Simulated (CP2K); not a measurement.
**SnCl2F2 (SMILES [F][Sn]([F])([Cl])[Cl]) at revPBE-D3(BJ)/TZV2P-MOLOPT-PBE-GTH (core potential)**

What is the energy change on altering one bond length of SnCl2F2 at revPBE-D3(BJ)/TZV2P-MOLOPT-PBE-GTH (core potential)? 

Program for the calculation: CP2K 2026.2.

6 further runs of the same task are left out: 4 that didn't finish, 2 set aside as unsound or not needed.

### 1 The system as given

The species is SnCl2F2 (5 atoms), meant as a singlet with charge 0. SMILES: `[F][Sn]([F])([Cl])[Cl]`. Geometry: relaxed at PBE0-D4/def2-TZVP.

Bond lengths: F1–Sn2 1.887 Å, Sn2–F3 1.887 Å, Sn2–Cl4 2.271 Å, Sn2–Cl5 2.271 Å. Angles: F1–Sn2–F3 105.5°, F1–Sn2–Cl4 109.3°, F1–Sn2–Cl5 109.3°, F3–Sn2–Cl4 109.2°, F3–Sn2–Cl5 109.2°, Cl4–Sn2–Cl5 114.0°.

### 2 The energy at revPBE-D3(BJ)/TZV2P-MOLOPT-PBE-GTH (core potential)

job.inp

```
&GLOBAL
   PROJECT_NAME job
   RUN_TYPE ENERGY
   PRINT_LEVEL MEDIUM
&END
&FORCE_EVAL
   METHOD Quickstep
   &DFT
      BASIS_SET_FILE_NAME BASIS_MOLOPT_UZH
      POTENTIAL_FILE_NAME POTENTIAL_UZH
      &QS
         METHOD GPW
         EPS_DEFAULT 1.0E-10
      &END
      &MGRID
         CUTOFF 400
         REL_CUTOFF 50
         NGRIDS 4
      &END
      &POISSON
         PERIODIC NONE
         POISSON_SOLVER MULTIPOLE
      &END
      &SCF
         SCF_GUESS ATOMIC
         EPS_SCF 1.0E-06
         MAX_SCF 50
         &OT
            MINIMIZER CG
            PRECONDITIONER FULL_SINGLE_INVERSE
         &END
         &OUTER_SCF
            EPS_SCF 1.0E-06
            MAX_SCF 5
         &END
      &END
      &XC
         &XC_FUNCTIONAL
            &PBE
               PARAMETRIZATION REVPBE
            &END
         &END
         &VDW_POTENTIAL
            POTENTIAL_TYPE PAIR_POTENTIAL
            &PAIR_POTENTIAL
               TYPE DFTD3(BJ)
               PARAMETER_FILE_NAME dftd3.dat
               REFERENCE_FUNCTIONAL revPBE
               R_CUTOFF 15
            &END
         &END
      &END
      &PRINT
         &MOMENTS
            PERIODIC F
            REFERENCE COM
            MAX_MOMENT 1
         &END
         &MO_CUBES
            NLUMO 5
            NHOMO -1
            WRITE_CUBE F
         &END
         &HIRSHFELD OFF
         &END
      &END
   &END
   &SUBSYS
      &CELL
         ABC 10.3 10.2 9.9
         PERIODIC NONE
      &END
      &COORD
         UNIT bohr
         F     -0.2570028    -0.6018778     3.5366224
         Sn     0.0597153    -0.0691640     0.0257003
         F      2.8515967    -2.0412822    -0.9885157
         Cl    -3.4727497    -1.4985528    -1.9464179
         Cl     0.9127377     4.0717929    -0.7056237
      &END
      &TOPOLOGY
         &CENTER_COORDINATES
         &END
      &END
      &KIND F
         BASIS_SET TZV2P-MOLOPT-PBE-GTH-q7
         POTENTIAL GTH-PBE-q7
      &END
      &KIND Sn
         BASIS_SET TZV2P-MOLOPT-PBE-GTH-q14
         POTENTIAL GTH-PBE-q14
      &END
      &KIND Cl
         BASIS_SET TZV2P-MOLOPT-PBE-GTH-q7
         POTENTIAL GTH-PBE-q7
      &END
   &END
&END
```

On the command line:

```sh
$ OMP_NUM_THREADS=1 cp2k.psmp -i job.inp > job.out 2>&1
```

Output:

```text
CP2K| version string:                                       CP2K version 2026.2
 CP2K| Input file name                                                   job.inp

 GLOBAL| Basis set file name                                    BASIS_MOLOPT_UZH
 GLOBAL| Potential file name                                       POTENTIAL_UZH
 GLOBAL| Coordinate file name                                      __STD_INPUT__
 GLOBAL| Method name                                                        CP2K
 GLOBAL| Project name                                                        job
 GLOBAL| Run type                                                         ENERGY
 GLOBAL| FFT library                                                       FFTW3
 GLOBAL| Diagonalization library                                       ScaLAPACK
 GLOBAL| Global print level                                               MEDIUM
 GLOBAL| Total number of message passing processes                             1
 GLOBAL| Number of threads for this process                                    1
 GLOBAL| CPU model name                                                  UNKNOWN

 CELL| Volume [angstrom^3]:                                          1040.094000
 CELL| Vector a [angstrom]:      10.300     0.000     0.000   |a| =    10.300000
 CELL| Vector b [angstrom]:       0.000    10.200     0.000   |b| =    10.200000
 CELL| Vector c [angstrom]:       0.000     0.000     9.900   |c| =     9.900000
 CELL| Angle (b,c), alpha [degree]:                                    90.000000
 CELL| Angle (a,c), beta  [degree]:                                    90.000000
 CELL| Angle (a,b), gamma [degree]:                                    90.000000
 CELL| Numerically orthorhombic:                                             YES
 CELL| Periodicity                                                          NONE

 GENERATE|  Preliminary Number of Bonds generated:                             0
 GENERATE|  Achieved consistency in connectivity generation.

 PW_GRID| Information for grid number                                          1
 PW_GRID| Cutoff [a.u.]                                                     30.0
 PW_GRID| spherical cutoff:                                                   NO
 PW_GRID|   Bounds   1              0      49                Points:          50
 PW_GRID|   Bounds   2              0      49                Points:          50
 PW_GRID|   Bounds   3              0      49                Points:          50
 PW_GRID| Volume element (a.u.^3)  0.5615E-01     Volume (a.u.^3)      7018.9023
 PW_GRID| Grid span                                                    HALFSPACE

 DFT| Spin restricted Kohn-Sham (RKS) calculation                            RKS
 DFT| Multiplicity                                                             1
 DFT| Number of spin states                                                    1
 DFT| Charge                                                                   0
 DFT| Self-interaction correction (SIC)                                       NO
 DFT| Cutoffs: density                                              1.000000E-10
 DFT|          gradient                                             1.000000E-10
 DFT|          tau                                                  1.000000E-10
 DFT|          cutoff_smoothing_range                               0.000000E+00
 DFT| XC density smoothing                                                  NONE
 DFT| XC derivatives                                                          PW

 FUNCTIONAL| PBE:

 vdW POTENTIAL|                                                   Pair Potential
 vdW POTENTIAL|          DFT-D3 (Version 3.1)
 vdW POTENTIAL|          Potential Form: S. Grimme et al, JCP 132: 154104 (2010)
 vdW POTENTIAL|          BJ Damping: S. Grimme et al, JCC 32: 1456 (2011)
 vdW POTENTIAL|          Cutoff Radius [Bohr]:                             28.35
 vdW POTENTIAL|          s6 Scaling Factor:                               1.0000
 vdW POTENTIAL|          a1 Damping Factor:                               0.5238
 vdW POTENTIAL|          s8 Scaling Factor:                               2.3550
 vdW POTENTIAL|          a2 Damping Factor:                               3.5016
 vdW POTENTIAL|          Cutoff for CN calculation:                   0.1000E-05

 QS| Method:                                                                 GPW
 QS| Density plane wave grid type                        NON-SPHERICAL FULLSPACE
 QS| Number of grid levels:                                                    4
 QS| Density cutoff [a.u.]:                                                200.0
 QS| Multi grid cutoff [a.u.]: 1) grid level                               200.0
 QS|                           2) grid level                                66.7
 QS|                           3) grid level                                22.2
 QS|                           4) grid level                                 7.4
 QS| Grid level progression factor:                                          3.0
 QS| Relative density cutoff [a.u.]:                                        25.0
 QS| Interaction thresholds: eps_pgf_orb:                                1.0E-05
 QS|                         eps_filter_matrix:                          0.0E+00
 QS|                         eps_core_charge:                            1.0E-12
 QS|                         eps_rho_gspace:                             1.0E-10
 QS|                         eps_rho_rspace:                             1.0E-10
 QS|                         eps_gvg_rspace:                             1.0E-05
 QS|                         eps_ppl:                                    1.0E-02
[... 151 lines left out ...]
  Step     Update method      Time    Convergence         Total energy    Change
[... 3 lines left out ...]
  Decoupling Energy:                                              -0.0000184195
[... 3 lines left out ...]
  Decoupling Energy:                                               0.0013035831
[... 3 lines left out ...]
  Decoupling Energy:                                               0.0006045152
[... 3 lines left out ...]
  Decoupling Energy:                                               0.0003304174
[... 3 lines left out ...]
  Decoupling Energy:                                               0.0003625374
[... 3 lines left out ...]
  Decoupling Energy:                                               0.0002116999
[... 3 lines left out ...]
  Decoupling Energy:                                               0.0002462896
[... 3 lines left out ...]
  Decoupling Energy:                                               0.0002043920
[... 3 lines left out ...]
  Decoupling Energy:                                               0.0002025413
[... 3 lines left out ...]
  Decoupling Energy:                                               0.0002010645
[... 3 lines left out ...]
  Decoupling Energy:                                               0.0001995921
[... 3 lines left out ...]
  Decoupling Energy:                                               0.0001984468
[... 3 lines left out ...]
  Decoupling Energy:                                               0.0001944019
[... 3 lines left out ...]
  Decoupling Energy:                                               0.0001892553
[... 3 lines left out ...]
  Decoupling Energy:                                               0.0001895503
[... 3 lines left out ...]
  Decoupling Energy:                                               0.0001901096
[... 3 lines left out ...]
  Decoupling Energy:                                               0.0001900843
[... 3 lines left out ...]
  Decoupling Energy:                                               0.0001894272
[... 3 lines left out ...]
  Decoupling Energy:                                               0.0001889077
[... 3 lines left out ...]
  Decoupling Energy:                                               0.0001890302
[... 3 lines left out ...]
  Decoupling Energy:                                               0.0001891418
[... 3 lines left out ...]
  Decoupling Energy:                                               0.0001892055
[... 1 line left out ...]
  Decoupling Energy:                                               0.0001892084
    23 OT CG       0.16E+00    1.3     0.00000769      -146.1986196656 -2.26E-08
  Decoupling Energy:                                               0.0001892320
     - OT LS       0.11E+00    0.8                     -146.1986196746
  Decoupling Energy:                                               0.0001892252
    24 OT CG       0.11E+00    1.3     0.00000453      -146.1986196764 -1.09E-08
  Decoupling Energy:                                               0.0001891821
     - OT LS       0.12E+00    0.8                     -146.1986196804
  Decoupling Energy:                                               0.0001891791
    25 OT CG       0.12E+00    1.3     0.00000307      -146.1986196804 -4.03E-09
  Decoupling Energy:                                               0.0001891585
     - OT LS       0.16E+00    0.8                     -146.1986196828
  Decoupling Energy:                                               0.0001891511
    26 OT CG       0.16E+00    1.3     0.00000164      -146.1986196829 -2.51E-09
  Decoupling Energy:                                               0.0001891700
     - OT LS       0.15E+00    0.8                     -146.1986196836
  Decoupling Energy:                                               0.0001891684
    27 OT CG       0.15E+00    1.3     0.00000127      -146.1986196836 -6.56E-10
  Decoupling Energy:                                               0.0001891665
     - OT LS       0.11E+00    0.8                     -146.1986196838
  Decoupling Energy:                                               0.0001891671
    28 OT CG       0.11E+00    1.3     0.00000083      -146.1986196839 -2.83E-10

  *** SCF run converged in    28 steps ***

  Electronic density on regular grids:        -42.0000000253       -0.0000000253
  Core density on regular grids:               41.9999999974       -0.0000000026
  Total charge density on r-space grids:       -0.0000000279
  Total charge density g-space grids:          -0.0000000279

  Overlap energy of the core charge distribution:               0.00000001243680
  Self energy of the core charge distribution:               -303.46586546781236
  Core Hamiltonian energy:                                     83.83480642183706
  Hartree energy:                                              96.99748098948326
  Exchange-correlation energy:                                -23.55463008322024
  Dispersion energy:                                           -0.01041155661342

  Total energy:                                              -146.19861968388886

  outer SCF iter =    1 RMS gradient =   0.83E-06 energy =       -146.1986196839
  outer SCF loop converged in   1 iterations or   55 steps

 !-----------------------------------------------------------------------------!
                     Mulliken Population Analysis

 #  Atom  Element  Kind  Atomic population                           Net charge
       1     F        1          7.465127                             -0.465127
       2     Sn       2         12.453794                              1.546206
       3     F        1          7.467047                             -0.467047
       4     Cl       3          7.307430                             -0.307430
       5     Cl       3          7.306602                             -0.306602
 # Total charge                             42.000000                 -0.000000

 !-----------------------------------------------------------------------------!

 ELECTRIC/MAGNETIC MOMENTS
  Reference Point [Bohr]              9.89162818      8.76646461      8.37204916
  Charges
    Electronic=    -42.00000000    Core=    42.00000000    Total=    -0.00000000
  Dipoles are based on the traditional operator.
  Dipole moment [Debye]
    X= -0.7971480E+00 Y=  0.8147496E+00 Z= -0.7915564E+00  Total=      1.3877404

  Eigenvalues of the occupied subspace spin            1
 ---------------------------------------------
      -1.11515000     -1.10249329     -1.05187737     -1.04423140
      -1.04386391     -1.02425430     -0.99692476     -0.78964809
      -0.77650492     -0.51206571     -0.41287514     -0.40743230
      -0.40386392     -0.36241039     -0.36232208     -0.35882964
      -0.35241568     -0.32817271     -0.32633632     -0.32126750
      -0.31867598
 Fermi Energy [eV] :   -8.671614

  Using OT eigensolver for additional unoccupied orbitals spin            1
  Lowest Eigenvalues of the unoccupied subspace spin            1
 -----------------------------------------------------
 OT| Eigensolver reached convergence in 83 iterations
      -0.15727407     -0.03374625     -0.02504023     -0.01096966
       0.05525737

 HOMO - LUMO gap [eV] :    4.391969

 ENERGY| Total FORCE_EVAL ( QS ) energy [hartree]           -146.198619683888865

 MEMORY| Estimated peak process memory [MiB]                                 803

 -------------------------------------------------------------------------------
 ----                             MULTIGRID INFO                            ----
 -------------------------------------------------------------------------------
 count for grid        1:          37547          cutoff [a.u.]          200.00
 count for grid        2:          31152          cutoff [a.u.]           66.67
 count for grid        3:          13825          cutoff [a.u.]           22.22
 count for grid        4:           4809          cutoff [a.u.]            7.41
 total gridlevel count  :          87333

 -------------------------------------------------------------------------------
 -                                                                             -
 -                                T I M I N G                                  -
 -                                                                             -
 -------------------------------------------------------------------------------
 SUBROUTINE                       CALLS  ASD         SELF TIME        TOTAL TIME
                                MAXIMUM       AVERAGE  MAXIMUM  AVERAGE  MAXIMUM
 CP2K                                 1  1.0    0.094    0.094   58.898   58.898
 qs_energies                          1  2.0    0.000    0.000   58.323   58.323
 scf_env_do_scf                       1  3.0    0.000    0.000   57.544   57.544
 scf_env_do_scf_inner_loop           55  4.0    0.004    0.004   56.318   56.318
 qs_ks_update_qs_env                 56  5.0    0.000    0.000   48.092   48.092
 rebuild_ks_matrix                   55  6.0    0.000    0.000   48.088   48.088
 qs_ks_build_kohn_sham_matrix        55  7.0    0.006    0.006   48.087   48.087
 qs_vxc_create                       55  8.0    0.001    0.001   40.987   40.987
 xc_rho_set_and_dset_create          55 10.0    0.259    0.259   32.617   32.617
 fft_wrap_pw1pw2                    698 10.1    0.012    0.012   25.310   25.310
 xc_vxc_pw_create                    28  9.0    0.246    0.246   25.024   25.024
 fft_wrap_pw1pw2_200                446 11.7    0.123    0.123   24.317   24.317
 xc_functional_eval                  55 11.0    0.000    0.000   24.239   24.239
 pbe_lda_eval                        55 12.0   24.238   24.238   24.238   24.238
 xc_exc_calc                         27  9.0    0.158    0.158   15.962   15.962
 -------------------------------------------------------------------------------

 -------------------------------------------------------------------------------
```

Wall time 59 s (1 thread of Arm Neoverse V1, shared host); peak memory 0.78 GiB.

(Part 1 of 2 ends here.)
